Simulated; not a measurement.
# Sb: a closer look at a trial structure, part 3 of 3

Aim: for this structure of Sb, see whether it has a gap, which orbitals make up the states near it and how charge is shared, tighten the relaxation and compute its phonons.

DFT PBE, scalar-relativistic, plane waves, PAW. Earlier steps stand in the parts before.

### Step 5. A further run, with the input changed

The input, input.yaml:

```yaml
crystal:
  lattice:
    - [4.3335218331, 0.0, 0.0]
    - [-2.1667609165, 3.7529399953, 0.0]
    - [0.0, 0.0, 22.3437374908]
  atoms:
    - { symbol: Sb, position: [0.6666666667, 0.3333333333, 0.9177606071] }
    - { symbol: Sb, position: [0.3333333333, 0.6666666667, 0.4177606071] }
    - { symbol: Sb, position: [0.3333333333, 0.6666666667, 0.0822393929] }
    - { symbol: Sb, position: [0.6666666667, 0.3333333333, 0.5822393929] }
    - { symbol: Sb, position: [0.0, 0.0, 0.25] }
    - { symbol: Sb, position: [0.0, 0.0, 0.75] }
    - { symbol: Sb, position: [0.6666666667, 0.3333333333, 0.3361939838] }
    - { symbol: Sb, position: [0.3333333333, 0.6666666667, 0.8361939838] }
    - { symbol: Sb, position: [0.3333333333, 0.6666666667, 0.6638060162] }
    - { symbol: Sb, position: [0.6666666667, 0.3333333333, 0.1638060162] }
    - { symbol: Sb, position: [0.0, 0.0, 0.0] }
    - { symbol: Sb, position: [0.0, 0.0, 0.5] }
basis:
  ecutwfc: 420
kpoints:
  mp_grid: { grid: [12, 12, 2] }
hamiltonian:
  xc: pbe
scf:
  occupationss: { method: fermi_dirac, width: 0.15 }
  max_iter: 50
output:
  forces: true
  eigenvalues: true
  stress: true
```

Command:

```console
$ dft run input.yaml --threads 4 --pin off --max-ram 8192MiB --backend cpu --events-out ev --progress --plain --runs-dir out
```

Standard output:

```text
Error: YAML parse error: error: line 26 column 3: unknown field `occupationss`, expected one of max_iter, algorithm, n_extra_bands, self_checks, convergence, lower_state_search, omitted_lower_state_checks, lower_solution_reach, mixing, occupations, eigensolver, initial_density, exx
  --> <input>:26:3
   |
24 |   xc: pbe
25 | scf:
26 |   occupationss: { method: fermi_dirac, width: 0.15 }
   |   ^ unknown field `occupationss`, expected one of max_iter, algorithm, n_extra_bands, self_checks, convergence, lower_state_search, omitted_lower_state_checks, lower_solution_reach, mixing, occupations, eigensolver, initial_density, exx
27 |   max_iter: 50
28 | output:
   |
```

Run time: 0.02 s. Hardware: 4 threads of Arm Neoverse V2, shared host; peak memory 0.021 GiB.

### Step 6. Reading the log

The program refused the input before any cycle. The line that matters: «line 26 column 3: unknown field `occupationss`, expected one of max_iter, algorithm, n_extra_bands, self_checks, convergence, ...»

The parser met a name that isn't among its keywords: a slip in spelling.

Fix: write the keyword in its listed form.

### Step 7. Force constants and dispersion

The input, input.yaml:

```yaml
crystal:
  lattice:
    - [4.3335218331, 0.0, 0.0]
    - [-2.1667609165, 3.7529399953, 0.0]
    - [0.0, 0.0, 22.3437374908]
  atoms:
    - { symbol: Sb, position: [0.6666666667, 0.3333333333, 0.9177606071] }
    - { symbol: Sb, position: [0.3333333333, 0.6666666667, 0.4177606071] }
    - { symbol: Sb, position: [0.3333333333, 0.6666666667, 0.0822393929] }
    - { symbol: Sb, position: [0.6666666667, 0.3333333333, 0.5822393929] }
    - { symbol: Sb, position: [0.0, 0.0, 0.25] }
    - { symbol: Sb, position: [0.0, 0.0, 0.75] }
    - { symbol: Sb, position: [0.6666666667, 0.3333333333, 0.3361939838] }
    - { symbol: Sb, position: [0.3333333333, 0.6666666667, 0.8361939838] }
    - { symbol: Sb, position: [0.3333333333, 0.6666666667, 0.6638060162] }
    - { symbol: Sb, position: [0.6666666667, 0.3333333333, 0.1638060162] }
    - { symbol: Sb, position: [0.0, 0.0, 0.0] }
    - { symbol: Sb, position: [0.0, 0.0, 0.5] }
basis:
  ecutwfc: 420
kpoints:
  mp_grid: { grid: [12, 12, 2] }
hamiltonian:
  xc: pbe
scf:
  occupations: { method: fermi_dirac, width: 0.15 }
output:
  eigenvalues: true
phonons:
  method: dfpt
  qmesh: [2, 2, 1]
  temperatures: { t_max: 1000, t_step: 100 }
  qpath:
    path:
      - [[0.0, 0.0, 0.0], [0.5, 0.0, 0.0], [0.33333333, 0.33333333, 0.0], [0.0, 0.0, 0.0], [0.0, 0.0, 0.5], [0.5, 0.0, 0.5], [0.33333333, 0.33333333, 0.5], [0.0, 0.0, 0.5]]
      - [[0.5, 0.0, 0.5], [0.5, 0.0, 0.0]]
      - [[0.33333333, 0.33333333, 0.5], [0.33333333, 0.33333333, 0.0]]
    npoints: 8
```

Command:

```console
$ dft run input.yaml --threads 4 --pin off --max-ram 8192MiB --backend cpu --events-out ev --progress --plain --runs-dir out
```

Standard output:

```text
Warning: RAYON_NUM_THREADS=4 ignored (pool sized by the plan → 4); use --threads N
band count auto-derived: 111 (N_el = 180.0; filled up to band 90; 108 by the electrons, moments and atoms)
[... 8 set-up lines as earlier in the session ...]
Crystal: 12 atoms, lattice volume = 363.386 Å³
Basis set: ecut = 420 eV, 7125 PW (Γ), exchange–correlation on 60×60×300 points (8 copies of the dense FFT grid, shifted against one another)
Bands: 111, of which v1, the nominal top of the filled ones, is band 90 counted from 1 (89 counted from 0)
[... 1 set-up line as earlier in the session ...]
k-points: 38 of 288
[... 6 set-up lines as earlier in the session ...]
SCF iter   1: F=—  HF=-77813.188343 eV  |F-HF|=—  |Δ(HF+E_count)|=         —  Δρ=1.03e-3  dr2=7.24e-3  ethr=1.77e-3  ⟨swp⟩=7.2  Hψ=16763  notcnv=0  defer=16
preconditioner: auto → Kerker (q_TF=auto, 2.427 Å⁻¹)  [metal: Δε(μ)=0.006 eV  Ē_g=8.114 eV  σ=0.150 eV  W_gap=0.01  n_scr=94 (ndim 8)  ℏωp=15.1 eV  f_vac=0.003  D(μ)=6.00/eV (n_scr^D=30)]
SCF iter   2: F=—  HF=-77813.181801 eV  |F-HF|=—  |Δ(HF+E_count)|=   6.54e-3  Δρ=6.11e-4  dr2=3.55e-3  ethr=4.02e-6  ⟨swp⟩=2.0  Hψ=8287  notcnv=0  defer=16
SCF iter   3: F=—  HF=-77813.182345 eV  |F-HF|=—  |Δ(HF+E_count)|=   5.44e-4  Δρ=2.80e-4  dr2=6.30e-4  ethr=1.97e-6  ⟨swp⟩=3.0  Hψ=7977  notcnv=0  defer=16
SCF iter   4: F=—  HF=-77813.182456 eV  |F-HF|=—  |Δ(HF+E_count)|=   1.11e-4  Δρ=1.51e-4  dr2=8.70e-5  ethr=3.50e-7  ⟨swp⟩=2.0  Hψ=4831  notcnv=0  defer=16
SCF iter   5: F=—  HF=-77813.182422 eV  |F-HF|=—  |Δ(HF+E_count)|=   3.38e-5  Δρ=3.04e-5  dr2=9.99e-6  ethr=4.83e-8  ⟨swp⟩=2.0  Hψ=7610  notcnv=0  defer=16
SCF iter   6: F=—  HF=-77813.182545 eV  |F-HF|=—  |Δ(HF+E_count)|=   1.22e-4  Δρ=1.95e-5  dr2=2.30e-6  ethr=5.55e-9  ⟨swp⟩=2.0  Hψ=5339  notcnv=0  defer=16
SCF iter   7: F=—  HF=-77813.182544 eV  |F-HF|=—  |Δ(HF+E_count)|=   3.59e-7  Δρ=5.27e-6  dr2=2.15e-7  ethr=1.28e-9  ⟨swp⟩=3.0  Hψ=8477  notcnv=0  defer=16
SCF iter   8: F=—  HF=-77813.182544 eV  |F-HF|=—  |Δ(HF+E_count)|=   1.01e-8  Δρ=1.44e-6  dr2=1.98e-8  ethr=1.20e-10  ⟨swp⟩=2.0  Hψ=7040  notcnv=0  defer=16
SCF iter   9: F=—  HF=-77813.182544 eV  |F-HF|=—  |Δ(HF+E_count)|=   1.38e-9  Δρ=6.47e-7  dr2=2.13e-9  ethr=1.10e-11  ⟨swp⟩=2.1  Hψ=6347  notcnv=0  defer=16
SCF iter  10: F=—  HF=-77813.182544 eV  |F-HF|=—  |Δ(HF+E_count)|=  4.37e-11  Δρ=2.06e-7  dr2=1.83e-10  ethr=1.19e-12  ⟨swp⟩=2.0  Hψ=7643  notcnv=0  defer=16
SCF iter  11: F=—  HF=-77813.182544 eV  |F-HF|=—  |Δ(HF+E_count)|=    0.00e0  Δρ=6.69e-8  dr2=2.89e-11  ethr=1.00e-12  ⟨swp⟩=1.0  Hψ=4168  notcnv=0  defer=16
SCF iter  12: F=-77813.182544 eV  HF=-77813.182544 eV  |F-HF|=0.00e0  |Δ(HF+E_count)|=  2.91e-11  Δρ=1.76e-8  dr2=1.73e-12  ethr=1.00e-12  ⟨swp⟩=10.4  Hψ=19868  notcnv=0
SCF 1 converged in 12 iterations: F = -77813.182544 eV  dr2 = 1.73e-12
phonons: the bands overlap, so this run is a metal and interpolates without the dipole-dipole term. If the crystal is really an insulator or semiconductor, its LO-TO splitting is missing
NSCF: frozen V_eff on 38 k-points
WARN: eigensolver did not converge (k=0): 1 band(s) unlocked after 20 sweeps at ethr=1.40e-12 eV (storage-precision floor; scheduled 1.00e-12 eV) (lowest unlocked band 110, counted from 0; max residual 9.62e-6 eV among the unlocked bands, 9.62e-6 eV over every band; other slots of this pass that fall short are told together in one closing line; warning suppressed until the next SCF loop or pass starts)
WARN: eigensolver did not converge in 3 slots of this pass, the one above among them; of largest residual over every band (k=1): 1 band(s) unlocked (lowest unlocked band 110, counted from 0; max residual 1.53e-5 eV among the unlocked bands, 1.53e-5 eV over every band); of lowest unlocked band (k=0): band 110
NSCF: frozen V_eff on 86 k-points
DFPT response loops at q = (0, 0, 0) (fractional): preconditioner auto → Kerker (q_TF=auto, 2.427 Å⁻¹) (partly filled bands, converged f_vac=0.005); β = 1.00, the filter's whole step (`scf.mixing.beta` (0.50) is not read by the response loops under this deck's `scf.mixing.preconditioner`; to damp them name `kerker` or `kerker_dos`, under which they read `scf.mixing.beta`, and type it under 1.00, their step now; both keys bind the ground state too); Broyden in place of MSR1
the response loops of the zone centre start from zero, take more passes and end by a threshold: the memory limit or budget leaves too little room for the subspace of the ground state's own states beside the solves, or none could be made (phonons.method)
NSCF: frozen V_eff on 172 k-points
DFPT response loops at q = (0, -0.5, 0) (fractional): mixed as the last ones told, above
phonons.qmesh, q = [0.0000, -0.5000, 0.0000]: its response loops start from zero, take more passes and end by a threshold: the memory limit or budget leaves too little room for the subspace of the ground state's own states beside the solves, or none could be made (phonons.method)
```

Run time: 41 min. Hardware: 4 threads of Arm Neoverse V2, shared host.

It was stopped at the time limit.

### Step 8. Zone-centre modes

Edit input.yaml of step 7 so:

```diff
@@ -30,9 +30 @@
   method: dfpt
-  qmesh: [2, 2, 1]
-  temperatures: { t_max: 1000, t_step: 100 }
-  qpath:
-    path:
-      - [[0.0, 0.0, 0.0], [0.5, 0.0, 0.0], [0.33333333, 0.33333333, 0.0], [0.0, 0.0, 0.0], [0.0, 0.0, 0.5], [0.5, 0.0, 0.5], [0.33333333, 0.33333333, 0.5], [0.0, 0.0, 0.5]]
-      - [[0.5, 0.0, 0.5], [0.5, 0.0, 0.0]]
-      - [[0.33333333, 0.33333333, 0.5], [0.33333333, 0.33333333, 0.0]]
-    npoints: 8
```

Command:

```console
$ dft run input.yaml --threads 4 --pin off --max-ram 8192MiB --backend cpu --events-out ev --progress --plain --runs-dir out
```

Standard output:

```text
Warning: RAYON_NUM_THREADS=4 ignored (pool sized by the plan → 4); use --threads N
band count auto-derived: 111 (N_el = 180.0; filled up to band 90; 108 by the electrons, moments and atoms)
[... 8 set-up lines as earlier in the session ...]
Crystal: 12 atoms, lattice volume = 363.386 Å³
Basis set: ecut = 420 eV, 7125 PW (Γ), exchange–correlation on 60×60×300 points (8 copies of the dense FFT grid, shifted against one another)
Bands: 111, of which v1, the nominal top of the filled ones, is band 90 counted from 1 (89 counted from 0)
[... 1 set-up line as earlier in the session ...]
k-points: 86 of 288 (irreducible under 2 space group operations, time reversal used)
[... 6 set-up lines as earlier in the session ...]
SCF iter   1: F=—  HF=-77813.188354 eV  |F-HF|=—  |Δ(HF+E_count)|=         —  Δρ=1.03e-3  dr2=7.23e-3  ethr=1.77e-3  ⟨swp⟩=7.1  Hψ=38023  notcnv=0  defer=37
preconditioner: auto → Kerker (q_TF=auto, 2.427 Å⁻¹)  [metal: Δε(μ)=0.006 eV  Ē_g=8.114 eV  σ=0.150 eV  W_gap=0.01  n_scr=94 (ndim 8)  ℏωp=15.1 eV  f_vac=0.003  D(μ)=6.00/eV (n_scr^D=30)]
SCF iter   2: F=—  HF=-77813.181806 eV  |F-HF|=—  |Δ(HF+E_count)|=   6.55e-3  Δρ=6.12e-4  dr2=3.56e-3  ethr=4.02e-6  ⟨swp⟩=2.0  Hψ=18755  notcnv=0  defer=37
SCF iter   3: F=—  HF=-77813.182347 eV  |F-HF|=—  |Δ(HF+E_count)|=   5.41e-4  Δρ=2.79e-4  dr2=6.32e-4  ethr=1.98e-6  ⟨swp⟩=3.0  Hψ=18056  notcnv=0  defer=37
SCF iter   4: F=—  HF=-77813.182459 eV  |F-HF|=—  |Δ(HF+E_count)|=   1.12e-4  Δρ=1.51e-4  dr2=8.69e-5  ethr=3.51e-7  ⟨swp⟩=2.0  Hψ=10981  notcnv=0  defer=37
SCF iter   5: F=—  HF=-77813.182426 eV  |F-HF|=—  |Δ(HF+E_count)|=   3.29e-5  Δρ=3.04e-5  dr2=1.00e-5  ethr=4.83e-8  ⟨swp⟩=2.0  Hψ=17223  notcnv=0  defer=37
SCF iter   6: F=—  HF=-77813.182545 eV  |F-HF|=—  |Δ(HF+E_count)|=   1.18e-4  Δρ=1.95e-5  dr2=2.31e-6  ethr=5.55e-9  ⟨swp⟩=2.0  Hψ=12082  notcnv=0  defer=37
SCF iter   7: F=—  HF=-77813.182544 eV  |F-HF|=—  |Δ(HF+E_count)|=   3.61e-7  Δρ=5.35e-6  dr2=2.19e-7  ethr=1.29e-9  ⟨swp⟩=3.0  Hψ=19061  notcnv=0  defer=37
SCF iter   8: F=—  HF=-77813.182544 eV  |F-HF|=—  |Δ(HF+E_count)|=   9.43e-9  Δρ=1.43e-6  dr2=2.00e-8  ethr=1.22e-10  ⟨swp⟩=2.0  Hψ=15866  notcnv=0  defer=37
SCF iter   9: F=—  HF=-77813.182544 eV  |F-HF|=—  |Δ(HF+E_count)|=   1.41e-9  Δρ=6.44e-7  dr2=2.12e-9  ethr=1.11e-11  ⟨swp⟩=2.1  Hψ=14177  notcnv=0  defer=37
SCF iter  10: F=—  HF=-77813.182544 eV  |F-HF|=—  |Δ(HF+E_count)|=  4.37e-11  Δρ=2.07e-7  dr2=1.85e-10  ethr=1.18e-12  ⟨swp⟩=2.0  Hψ=17288  notcnv=0  defer=37
SCF iter  11: F=—  HF=-77813.182544 eV  |F-HF|=—  |Δ(HF+E_count)|=  2.91e-11  Δρ=6.70e-8  dr2=2.89e-11  ethr=1.00e-12  ⟨swp⟩=1.0  Hψ=9436  notcnv=0  defer=37
SCF iter  12: F=-77813.182544 eV  HF=-77813.182544 eV  |F-HF|=0.00e0  |Δ(HF+E_count)|=    0.00e0  Δρ=1.77e-8  dr2=1.74e-12  ethr=1.00e-12  ⟨swp⟩=10.5  Hψ=44971  notcnv=0
SCF 1 converged in 12 iterations: F = -77813.182544 eV  dr2 = 1.74e-12
DFPT response loops at Γ: preconditioner auto → Kerker (q_TF=auto, 2.427 Å⁻¹) (partly filled bands, converged f_vac=0.005); β = 1.00, the filter's whole step (`scf.mixing.beta` (0.50) is not read by the response loops under this deck's `scf.mixing.preconditioner`; to damp them name `kerker` or `kerker_dos`, under which they read `scf.mixing.beta`, and type it under 1.00, their step now; both keys bind the ground state too); Broyden in place of MSR1
the run's response loops start from zero, take more passes and end by a threshold: the memory limit or budget leaves too little room for the subspace of the ground state's own states beside the solves, or none could be made (phonons.method)
```

It took 14 min on 4 threads of Arm Neoverse V2, shared host.

The run hit its time limit, so its numbers aren't used.

### Step 9. What came out

What follows sums up all 3 parts.

```
                 quantity                 value
                      gap          none (metal)
states at the Fermi level  7.48 per eV per cell
```

Bands cross the Fermi level: a metal at this level of theory. Of the projected weight within 0.25 eV of the Fermi level, the largest part is Sb 5p (88 %). These runs have no spin-orbit coupling; with Sb it would split and shift bands.
